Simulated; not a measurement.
# Be3Zn2Te5: a trial structure relaxed, part 3 of 4

The task: take a trial cell of Be3Zn2Te5 to zero force and stress.

DFT PBE, scalar-relativistic, plane waves, PAW. Earlier steps stand in the parts before.

**4. Relaxation on the finer mesh**

The end of the coarse run is made exact in the group found at a tolerance of 0.06 Å and reduced to its primitive cell.

input.yaml

```yaml
crystal:
  lattice:
    - [1.9424908079, 1.1214975908, 16.208591722]
    - [-1.9424908079, 1.1214975908, 16.208591722]
    - [0.0, -2.2429951817, 16.208591722]
  atoms:
    - { symbol: Be, position: [0.0, 0.0, 0.0] }
    - { symbol: Be, position: [0.1999598301, 0.1999598301, 0.1999598301] }
    - { symbol: Be, position: [0.8000401699, 0.8000401699, 0.8000401699] }
    - { symbol: Zn, position: [0.4003305485, 0.4003305485, 0.4003305485] }
    - { symbol: Zn, position: [0.5996694515, 0.5996694515, 0.5996694515] }
    - { symbol: Te, position: [0.697175427, 0.697175427, 0.697175427] }
    - { symbol: Te, position: [0.302824573, 0.302824573, 0.302824573] }
    - { symbol: Te, position: [0.8951591972, 0.8951591972, 0.8951591972] }
    - { symbol: Te, position: [0.5, 0.5, 0.5] }
    - { symbol: Te, position: [0.1048408028, 0.1048408028, 0.1048408028] }
basis:
  ecutwfc: 420
kpoints:
  mp_grid: { grid: [12, 12, 12] }
hamiltonian:
  xc: pbe
scf:
  occupations: { method: gaussian, width: 0.1 }
output:
  forces: true
  stress: true
  eigenvalues: true
relax:
  adjacent_minimum: "off"
  f_tol: 0.01
  max_steps: 80
  cell: { stress_tol: 0.05 }
```

Run with:

```console
> dft run input.yaml --threads 4 --pin off --max-ram 8192MiB --backend cpu --events-out ev --progress --plain --runs-dir out
```

The program printed:

```text
Warning: RAYON_NUM_THREADS=4 ignored (pool sized by the plan → 4); use --threads N
basis.fft_grid_basis auto: the FFT boxes are laid along the combinations [[1, 0, -1], [0, 1, -1], [0, 0, 1]] of the cell's own vectors, 3.885, 3.885 and 16.363 Å long. The dense box has 27×27×120 points. Along the cell's own vectors, as sized, it would have 120×120×120, 19.75 times as many. Of the 12 symmetry operations that the crystal satisfies within crystal.symmetry.tolerance (time reversal apart; of a slab, those that keep its plane) the dense box along the cell's own vectors carries 12, and the one as laid loses 8 of those. basis.fft_grid_basis: typed keeps the cell's own vectors: state it where this run's energies or levels are differenced outside the engine with another run's, or held beside a run that keeps those vectors.
Engine: dft, aarch64-unknown-linux-gnu
Pseudopotentials: kind: paw
Pseudopotential: Be, paw, valence charge 2, recommended cutoff 420 eV (normal), Be.paw
Pseudopotential: Zn, paw, valence charge 12, recommended cutoff 420 eV (normal), Zn.paw
Pseudopotential: Te, paw, valence charge 16, recommended cutoff 420 eV (normal), Te.paw
Functional definition: PBE
  parameter kappa = 0.804
  parameter beta = 0.06672455060314922
  exchange = pbe_x(kappa = kappa, mu = beta*pi^2/3)
  correlation = pbe_c(beta = beta)
Crystal: 10 atoms, lattice volume = 211.862 Å³
Basis set: ecut = 420 eV, 4183 PW (Γ), FFT grids on a1−a3, a2−a3, a3, exchange–correlation on 54×54×240 points (8 copies of the dense FFT grid, shifted against one another)
Bands: 66, of which v1, the nominal top of the filled ones, is band 55 counted from 1 (54 counted from 0)
Symmetry: 12 space group operations
Space group: R-3m (ITA 166), of the structure as read, at distance tolerance 6.0e-5 Å
k-points: 189 of 1728
Non-local potential: Be, projectors of the file, l = 0: 2, l = 1: 2, l = 2: 1
Non-local potential: Zn, projectors of the file, l = 0: 2, l = 1: 2, l = 2: 3, l = 3: 1
Non-local potential: Te, projectors of the file, l = 0: 2, l = 1: 2, l = 2: 2, l = 3: 2
PAW form: soft (Blöchl's): semilocal exchange-correlation on the pseudo side does not see the compensation charge
PAW one-centre angular grid: Be, 110 points (default); XC on 64 Gauss nodes
PAW one-centre angular grid: Zn, 590 points (default); XC on 64 Gauss nodes
PAW one-centre angular grid: Te, 590 points (default); XC on 64 Gauss nodes
Initial density: superposition of atomic densities (neutral atoms: chi_scale 0, normalization atom), corrected by the library's trained network
Initial wavefunctions: pseudopotential atomic-orbital guess
Functional: x = pbe(κ = 0.804, μ = 0.2195149727645171), c = pbe(β = 0.06672455060314922)
SCF iter   1: F=—  HF=-41815.876130 eV  |F-HF|=—  |Δ(HF+E_count)|=         —  Δρ=2.25e-3  dr2=1.74e-2  ethr=1.77e-3  ⟨swp⟩=10.6  Hψ=61458  notcnv=0  defer=81
preconditioner: auto → Kerker (q_TF=auto, 2.446 Å⁻¹)  [metal: Δε(μ)=0.016 eV  Ē_g=8.939 eV  σ=0.100 eV  W_gap=0.09  n_scr=60 (ndim 8)  ℏωp=19.8 eV  f_vac=0.000  D(μ)=3.99/eV (n_scr^D=8)]
SCF iter   2: F=—  HF=-41815.874018 eV  |F-HF|=—  |Δ(HF+E_count)|=   2.11e-3  Δρ=1.35e-3  dr2=7.20e-3  ethr=1.58e-5  ⟨swp⟩=2.1  Hψ=17493  notcnv=0  defer=114
SCF iter   3: F=—  HF=-41815.873227 eV  |F-HF|=—  |Δ(HF+E_count)|=   7.91e-4  Δρ=3.98e-4  dr2=3.46e-4  ethr=6.55e-6  ⟨swp⟩=2.0  Hψ=17376  notcnv=0  defer=114
SCF iter   4: F=—  HF=-41815.873111 eV  |F-HF|=—  |Δ(HF+E_count)|=   1.16e-4  Δρ=2.40e-4  dr2=1.26e-4  ethr=3.14e-7  ⟨swp⟩=2.0  Hψ=16375  notcnv=0  defer=114
SCF iter   5: F=—  HF=-41815.873106 eV  |F-HF|=—  |Δ(HF+E_count)|=   5.01e-6  Δρ=9.57e-5  dr2=3.89e-5  ethr=1.15e-7  ⟨swp⟩=2.0  Hψ=16124  notcnv=0  defer=114
SCF iter   6: F=—  HF=-41815.873086 eV  |F-HF|=—  |Δ(HF+E_count)|=   1.97e-5  Δρ=3.85e-5  dr2=6.56e-6  ethr=3.54e-8  ⟨swp⟩=2.0  Hψ=17354  notcnv=0  defer=114
SCF iter   7: F=—  HF=-41815.873087 eV  |F-HF|=—  |Δ(HF+E_count)|=   5.72e-7  Δρ=1.03e-5  dr2=6.03e-7  ethr=5.96e-9  ⟨swp⟩=2.8  Hψ=21892  notcnv=0  defer=114
SCF iter   8: F=-41815.873087 eV  HF=-41815.873087 eV  |F-HF|=2.92e-8  |Δ(HF+E_count)|=   4.94e-8  Δρ=2.61e-6  dr2=5.47e-8  ethr=9.09e-11  ⟨swp⟩=9.3  Hψ=58278  notcnv=0
SCF 1 converged in 8 iterations: F = -41815.873087 eV  dr2 = 5.47e-8
relax step   1: F+E_penalty+E_count = -41815.87308668 eV  Δ(F+E_penalty+E_count) = +0.000e0 eV  max|allowed force component| = 1.104e-2 eV/Å  Δτ_max = 0.0000 Å  P = -0.092 GPa  Ω = 211.862 Å³  (8 SCF iters, dr2 threshold 1.00e-7 eV, accepted)
Crystal: 10 atoms, lattice volume = 211.027 Å³
Basis set: ecut = 420 eV, 4181 PW (Γ), FFT grids on a1−a3, a2−a3, a3, exchange–correlation on 54×54×240 points (8 copies of the dense FFT grid, shifted against one another)
Initial density: handed on by an earlier stage of this run
Initial wavefunctions: those handed on with the density
iter 1 solved again at ethr=1.42e-6 eV; its pass at ethr=3.10e-3 eV (dr2=1.56e-3 eV) is discarded
SCF iter   1: F=—  HF=-41815.872600 eV  |F-HF|=—  |Δ(HF+E_count)|=         —  Δρ=4.00e-4  dr2=1.51e-3  ethr=1.42e-6  ⟨swp⟩=2.5  Hψ=55542  notcnv=0
preconditioner: auto → Kerker (q_TF=auto, 2.448 Å⁻¹)  [metal: Δε(μ)=0.008 eV  Ē_g=8.962 eV  σ=0.100 eV  W_gap=0.05  n_scr=60 (ndim 8)  ℏωp=19.8 eV  f_vac=0.000  D(μ)=4.03/eV (n_scr^D=8)]
SCF iter   2: F=—  HF=-41815.872493 eV  |F-HF|=—  |Δ(HF+E_count)|=   1.07e-4  Δρ=2.36e-4  dr2=6.17e-4  ethr=1.38e-6  ⟨swp⟩=1.0  Hψ=12474  notcnv=0
SCF iter   3: F=—  HF=-41815.872448 eV  |F-HF|=—  |Δ(HF+E_count)|=   4.47e-5  Δρ=9.16e-5  dr2=5.07e-5  ethr=5.61e-7  ⟨swp⟩=1.2  Hψ=12536  notcnv=0
SCF iter   4: F=—  HF=-41815.872418 eV  |F-HF|=—  |Δ(HF+E_count)|=   2.99e-5  Δρ=5.34e-5  dr2=1.58e-5  ethr=4.61e-8  ⟨swp⟩=2.0  Hψ=16782  notcnv=0
SCF iter   5: F=—  HF=-41815.872416 eV  |F-HF|=—  |Δ(HF+E_count)|=   1.97e-6  Δρ=1.94e-5  dr2=3.00e-6  ethr=1.43e-8  ⟨swp⟩=2.0  Hψ=15694  notcnv=0
SCF iter   6: F=—  HF=-41815.872416 eV  |F-HF|=—  |Δ(HF+E_count)|=   9.80e-8  Δρ=7.39e-6  dr2=5.69e-7  ethr=2.72e-9  ⟨swp⟩=2.0  Hψ=15225  notcnv=0
SCF iter   7: F=-41815.872416 eV  HF=-41815.872416 eV  |F-HF|=2.29e-8  |Δ(HF+E_count)|=   2.96e-8  Δρ=1.90e-6  dr2=3.30e-8  ethr=8.68e-11  ⟨swp⟩=4.9  Hψ=49166  notcnv=0
SCF 2 converged in 7 iterations: F = -41815.872416 eV  dr2 = 3.30e-8
relax step   2: F+E_penalty+E_count = -41815.87241609 eV  Δ(F+E_penalty+E_count) = +6.706e-4 eV  max|allowed force component| = 5.041e-2 eV/Å  Δτ_max = 0.0083 Å  P = +0.166 GPa  Ω = 211.027 Å³  energy of the carried Pulay correction = +2.150e-4 eV  (7 SCF iters, dr2 threshold 9.54e-8 eV, rejected (line search))
Crystal: 10 atoms, lattice volume = 211.492 Å³
iter 1 solved again at ethr=4.93e-7 eV; its pass at ethr=3.10e-3 eV (dr2=5.42e-4 eV) is discarded
SCF iter   1: F=—  HF=-41815.873547 eV  |F-HF|=—  |Δ(HF+E_count)|=         —  Δρ=3.11e-4  dr2=5.25e-4  ethr=4.93e-7  ⟨swp⟩=2.9  Hψ=55571  notcnv=0
preconditioner: auto → Kerker (q_TF=auto, 2.447 Å⁻¹)  [metal: Δε(μ)=0.005 eV  Ē_g=8.956 eV  σ=0.100 eV  W_gap=0.03  n_scr=60 (ndim 8)  ℏωp=19.8 eV  f_vac=0.000  D(μ)=4.01/eV (n_scr^D=8)]
SCF iter   2: F=—  HF=-41815.873495 eV  |F-HF|=—  |Δ(HF+E_count)|=   5.21e-5  Δρ=1.81e-4  dr2=2.04e-4  ethr=4.77e-7  ⟨swp⟩=1.0  Hψ=12474  notcnv=0
SCF iter   3: F=—  HF=-41815.873479 eV  |F-HF|=—  |Δ(HF+E_count)|=   1.64e-5  Δρ=8.73e-5  dr2=2.41e-5  ethr=1.86e-7  ⟨swp⟩=2.0  Hψ=16803  notcnv=0
SCF iter   4: F=—  HF=-41815.873429 eV  |F-HF|=—  |Δ(HF+E_count)|=   4.98e-5  Δρ=3.01e-5  dr2=6.80e-6  ethr=2.19e-8  ⟨swp⟩=2.0  Hψ=16034  notcnv=0
SCF iter   5: F=—  HF=-41815.873449 eV  |F-HF|=—  |Δ(HF+E_count)|=   1.99e-5  Δρ=1.08e-5  dr2=1.22e-6  ethr=6.18e-9  ⟨swp⟩=2.0  Hψ=14488  notcnv=0
SCF iter   6: F=—  HF=-41815.873449 eV  |F-HF|=—  |Δ(HF+E_count)|=   4.18e-8  Δρ=4.07e-6  dr2=2.56e-7  ethr=1.11e-9  ⟨swp⟩=1.9  Hψ=14299  notcnv=0
SCF iter   7: F=—  HF=-41815.873449 eV  |F-HF|=—  |Δ(HF+E_count)|=   1.21e-8  Δρ=2.05e-6  dr2=2.24e-8  ethr=2.32e-10  ⟨swp⟩=1.4  Hψ=12623  notcnv=0
SCF iter   8: F=—  HF=-41815.873449 eV  |F-HF|=—  |Δ(HF+E_count)|=   2.66e-9  Δρ=7.25e-7  dr2=1.55e-9  ethr=2.03e-11  ⟨swp⟩=2.0  Hψ=17381  notcnv=0
SCF iter   9: F=—  HF=-41815.873449 eV  |F-HF|=—  |Δ(HF+E_count)|=  1.75e-10  Δρ=2.35e-7  dr2=4.05e-10  ethr=1.41e-12  ⟨swp⟩=2.0  Hψ=22849  notcnv=0
SCF iter  10: F=-41815.873449 eV  HF=-41815.873449 eV  |F-HF|=0.00e0  |Δ(HF+E_count)|=  2.91e-11  Δρ=9.58e-8  dr2=1.60e-11  ethr=1.00e-12  ⟨swp⟩=4.4  Hψ=46327  notcnv=0
SCF 3 converged in 10 iterations: F = -41815.873449 eV  dr2 = 1.60e-11
relax step   3: F+E_penalty+E_count = -41815.87344858 eV  Δ(F+E_penalty+E_count) = -3.619e-4 eV  max|allowed force component| = 3.068e-3 eV/Å  Δτ_max = 0.0015 Å  P = +0.018 GPa  Ω = 211.492 Å³  energy of the carried Pulay correction = +9.514e-5 eV  (10 SCF iters, accepted)
Initial wavefunctions: pseudopotential atomic-orbital guess (no wavefunctions were taken with the density)
iter 1 solved again at ethr=8.17e-7 eV; its pass at ethr=3.10e-3 eV (dr2=8.99e-4 eV) is discarded
SCF iter   1: F=—  HF=-41815.873368 eV  |F-HF|=—  |Δ(HF+E_count)|=         —  Δρ=2.36e-6  dr2=3.24e-9  ethr=8.17e-7  ⟨swp⟩=3.3  Hψ=87694  notcnv=0
eigensolver tolerance schedule: the retry pair's looser diagonalisation over-reported the residual by 277831.06 of it (diagonalisation noise at an unbounded share of the residual, at the tolerance the schedule requests for it); recorded, not acted on — ethr = c·dr2/N_el stays at c = 1.0e-1
preconditioner: auto → Kerker (q_TF=auto, 2.447 Å⁻¹)  [metal: Δε(μ)=0.003 eV  Ē_g=8.955 eV  σ=0.100 eV  W_gap=0.02  n_scr=60 (ndim 8)  ℏωp=19.8 eV  f_vac=0.000  D(μ)=4.01/eV (n_scr^D=8)]
SCF iter   2: F=—  HF=-41815.873348 eV  |F-HF|=—  |Δ(HF+E_count)|=   2.02e-5  Δρ=3.14e-6  dr2=9.73e-9  ethr=2.94e-12  ⟨swp⟩=3.9  Hψ=38423  notcnv=0
SCF iter   3: F=—  HF=-41815.873348 eV  |F-HF|=—  |Δ(HF+E_count)|=  5.97e-10  Δρ=9.52e-7  dr2=8.28e-10  ethr=2.94e-12  ⟨swp⟩=2.0  Hψ=16768  notcnv=0
SCF iter   4: F=-41815.873348 eV  HF=-41815.873348 eV  |F-HF|=2.18e-11  |Δ(HF+E_count)|=  2.98e-10  Δρ=1.39e-7  dr2=5.59e-11  ethr=1.00e-12  ⟨swp⟩=5.8  Hψ=54780  notcnv=0
SCF 4 converged in 4 iterations: F = -41815.873348 eV  dr2 = 5.59e-11
relax step   4: F+E_penalty+E_count = -41815.87334772 eV  Δ(F+E_penalty+E_count) = +1.009e-4 eV  max|allowed force component| = 3.076e-3 eV/Å  Δτ_max = 0.0000 Å  P = +0.018 GPa  Ω = 211.492 Å³  stress off target by 2.15e-2 GPa  SCF on the basis re-selected at this cell (its energy is not comparable with the rows above)  (4 SCF iters)
basis re-selected at this cell: Δ(F+E_penalty+E_count) = +1.009e-4 eV, ΔP = +0.000 GPa vs the last step (what re-selecting the basis moved, of the pressure what is left beyond the Pulay correction that the steps carried, after the strain that the cell walked since its last selection, with what the two solves' SCF thresholds leave and, on support functions, any second-order correction that the steps lacked; it is no measure of the basis error at this ecutwfc). This SCF's stress stands 2.15e-2 GPa from its target on what of the cell is left free (relax.cell.stress_tol is 5.00e-2 GPa) and its largest allowed force component is 3.08e-3 eV/Å (relax.f_tol is 1.00e-2 eV/Å): within both
SCF converged after 4 iterations
Free energy (F): -41815.873348 eV
Harris-Foulkes:  -41815.873348 eV  (|F-HF|=2.18e-11)
Internal energy: -41815.853305 eV  (E = F + TS)
E sigma→0 (E₀):  -41815.863327 eV
Entropy (-TS):   -0.020042 eV (-2.004 meV/atom)
Fermi energy:    9.653226 eV
--- Per-component energies (eV) ---
  E_band       = -1109.819604
  E_kinetic    = 1218.163137
  E_local      = -9674.469585  (includes V_loc(G=0)·N_el)
  E_nonlocal   = -309.096213
  E_hartree    = 5520.102211
  E_xc         = -951.306323
  E_vxc        = -682.495488  (∫ρ·V_xc dr)
  E_paw        = -27148.189403  (= ΣΔE_a)
  E_vpaw       = -2702.124640  (= ΣTr[D̂ρ^β])
  E_aug_tail   = -0.001720  (compensation charges beyond the density's cutoff)
  E_ewald      = -10471.055410
  E_smearing   = -0.020042  (= −TS)
  E_closure    = 0.000000  (closes the sum)
  Σ components = -41815.873348   (vs F -41815.873348, Δ=0.00e0)
--- Forces (eV/Å), atoms counted from 1 ---
  atom   1  Be     0.00000000     0.00000000     0.00000000
  atom   2  Be     0.00000000     0.00000000    -0.00021395
  atom   3  Be    -0.00000000    -0.00000000     0.00021395
  atom   4  Zn     0.00000000     0.00000000    -0.00219917
  atom   5  Zn     0.00000000    -0.00000000     0.00219917
  atom   6  Te    -0.00000000    -0.00000000     0.00114225
  atom   7  Te     0.00000000     0.00000000    -0.00114225
  atom   8  Te    -0.00000000     0.00000000    -0.00307564
  atom   9  Te    -0.00000000    -0.00000000     0.00000000
  atom  10  Te     0.00000000    -0.00000000     0.00307564
  max |Σ_I F_I| component: 4.34e-19 eV/Å
--- Stress (GPa, compression-positive) ---
        0.021474       0.000000      -0.000000
        0.000000       0.021474       0.000000
       -0.000000       0.000000       0.010560
  P = ⅓ Tr σ = 0.0178 GPa (0.178 kbar)
--- Band table (eV; the first three rows and the last of 189) ---
  k-point 0: bands = ["-26.9686", "-26.9679", "-26.9677", "-26.9677", "-26.9665", "-26.9665", "-26.9661", "-26.9661", "-26.9661", "-26.9661", "-26.9653", "-26.9653", "-26.9573", "-26.9573", "-26.9572", "-26.9572", "-26.9561", "-26.9561", "-26.9545", "-26.9545", "-26.8824", "-26.8824", "-26.8754", "-26.8754", "-26.8752", "-3.2399", "-2.9233", "-2.7018", "-1.8322", "-1.6128", "2.4989", "2.5347", "2.5347", "2.5356", "2.5356", "2.5372", "2.6503", "2.6503", "2.6503", "2.6503", "3.6761", "3.7719", "6.4649", "6.5720", "9.3516", "9.3516", "9.3899", "9.4077", "9.4077", "9.4565", "9.4565", "9.4875", "9.4875", "9.5062", "9.5062", "11.5758", "12.6838", "12.7060", "12.7060", "12.7568", "12.9603", "13.0713", "13.0713", "13.3823", "14.2321", "14.2321"]
  k-point 1: bands = ["-26.9684", "-26.9684", "-26.9678", "-26.9673", "-26.9663", "-26.9663", "-26.9663", "-26.9662", "-26.9661", "-26.9661", "-26.9653", "-26.9652", "-26.9573", "-26.9572", "-26.9569", "-26.9568", "-26.9561", "-26.9557", "-26.9545", "-26.9542", "-26.8824", "-26.8820", "-26.8755", "-26.8754", "-26.8750", "-3.1681", "-2.8585", "-2.6317", "-1.7816", "-1.5564", "2.5028", "2.5243", "2.5364", "2.5380", "2.5392", "2.5550", "2.6469", "2.6473", "2.6511", "2.6513", "3.7242", "3.8677", "6.4344", "6.5955", "8.4935", "8.6098", "8.7595", "8.8438", "8.9891", "9.1085", "9.2763", "9.3432", "9.4429", "9.7046", "9.8052", "11.7932", "12.3130", "12.7891", "12.8046", "13.1763", "13.3862", "13.4225", "13.4621", "13.7097", "13.8810", "14.1321"]
  k-point 2: bands = ["-26.9689", "-26.9682", "-26.9681", "-26.9670", "-26.9667", "-26.9666", "-26.9661", "-26.9660", "-26.9658", "-26.9657", "-26.9650", "-26.9647", "-26.9572", "-26.9572", "-26.9559", "-26.9559", "-26.9558", "-26.9546", "-26.9546", "-26.9532", "-26.8825", "-26.8810", "-26.8759", "-26.8753", "-26.8743", "-2.9567", "-2.6685", "-2.4285", "-1.6376", "-1.3987", "2.4873", "2.5269", "2.5447", "2.5465", "2.5565", "2.5838", "2.6364", "2.6388", "2.6561", "2.6565", "3.8865", "4.1225", "6.2312", "6.4116", "7.2051", "7.5709", "7.9138", "7.9897", "8.2682", "8.4103", "8.5943", "8.9459", "9.3911", "9.5464", "9.9495", "11.2675", "11.7984", "12.0281", "13.2184", "13.2226", "13.5835", "13.6609", "13.9507", "14.2174", "14.5592", "14.6318"]
  k-point 188: bands = ["-26.9685", "-26.9679", "-26.9677", "-26.9677", "-26.9665", "-26.9665", "-26.9662", "-26.9662", "-26.9661", "-26.9661", "-26.9653", "-26.9653", "-26.9573", "-26.9573", "-26.9572", "-26.9572", "-26.9561", "-26.9561", "-26.9545", "-26.9545", "-26.8824", "-26.8824", "-26.8754", "-26.8754", "-26.8752", "-3.1371", "-3.1357", "-2.4681", "-2.0962", "-1.4642", "2.4596", "2.5347", "2.5347", "2.5356", "2.5356", "2.5519", "2.6503", "2.6503", "2.6504", "2.6504", "3.2885", "4.8689", "4.9515", "8.1742", "8.3582", "9.3637", "9.3637", "9.3924", "9.3924", "9.4588", "9.4588", "9.4700", "9.4700", "9.5252", "9.5252", "12.2942", "12.5146", "12.6191", "12.6191", "12.6581", "12.9453", "13.1386", "13.3028", "13.3028", "13.9391", "13.9391"]
--- Relaxed structure (3 steps of the walk, 2 accepted, 1 SCFs on fresh bases) ---
  F+E_penalty+E_count = -41815.87334772 eV   max|allowed force component| = 3.076e-3 eV/Å   (the final SCF, on the basis selected at the relaxed cell)
  cell:  # Å, volume = 211.4923 Å³
    - [1.9427908396187603, 1.1216708142164007, 16.175282410487057]
    - [-1.9427908396187603, 1.1216708142164007, 16.175282410487057]
    - [-1.7454733819614941e-34, -2.243341628482697, 16.175282410483597]
  atoms:
    - { symbol: Be, position: [-3.9019507563023754e-22, -3.9019507563023932e-22, -3.901950756314394e-22] }
    - { symbol: Be, position: [0.19995590071573358, 0.19995590071573358, 0.1999559007157336] }
    - { symbol: Be, position: [0.8000440992842662, 0.8000440992842662, 0.8000440992842665] }
    - { symbol: Zn, position: [0.4002992678959515, 0.4002992678959515, 0.4002992678959516] }
    - { symbol: Zn, position: [0.5997007321040483, 0.5997007321040483, 0.5997007321040484] }
    - { symbol: Te, position: [0.6971638057533375, 0.6971638057533375, 0.6971638057533378] }
    - { symbol: Te, position: [0.30283619424666236, 0.30283619424666236, 0.3028361942466624] }
    - { symbol: Te, position: [0.8951547817290447, 0.8951547817290447, 0.8951547817290447] }
    - { symbol: Te, position: [0.49999999999999994, 0.49999999999999994, 0.5] }
    - { symbol: Te, position: [0.1048452182709552, 0.1048452182709552, 0.10484521827095522] }
```

Run time: 5.4 min. Hardware: 4 threads of Arm Neoverse N1, shared host; peak memory 1.9 GiB.

Step by step:

| step | energy from step 1 (eV/cell) | largest force component (eV/Å) | pressure (GPa) | volume (Å³) |
| --- | --- | --- | --- | --- |
| 1 | 0.0000 | 0.0110 | -0.09 | 211.86 |
| 2 | 0.0007 | 0.0504 | 0.17 | 211.03 |
| 3 | -0.0004 | 0.0031 | 0.02 | 211.49 |
| 4 | -0.0003 | 0.0031 | 0.02 | 211.49 |

Step 1 is the start. Step 4 repeats the geometry before it on a plane-wave basis chosen anew for that cell, so its energy need not be comparable with the rows above. Step 2 was tried and not accepted.

Lengths and angles in the start's conventional setting:

|  | before | after | change |
| --- | --- | --- | --- |
| a (Å) | 3.885 | 3.886 | 0.0 % |
| b (Å) | 3.885 | 3.886 | 0.0 % |
| c (Å) | 48.626 | 48.526 | -0.2 % |
| volume (Å³/atom) | 21.19 | 21.15 | -0.2 % |
| shortest distance (Å) | 2.637 | 2.636 | 0.0 % |
| space group (0.01 Å) | R-3m | R-3m | same |

Forces and stress were held to the start's 12 operations: a distortion of lower symmetry was not tested.

[end of part 3 of 4]
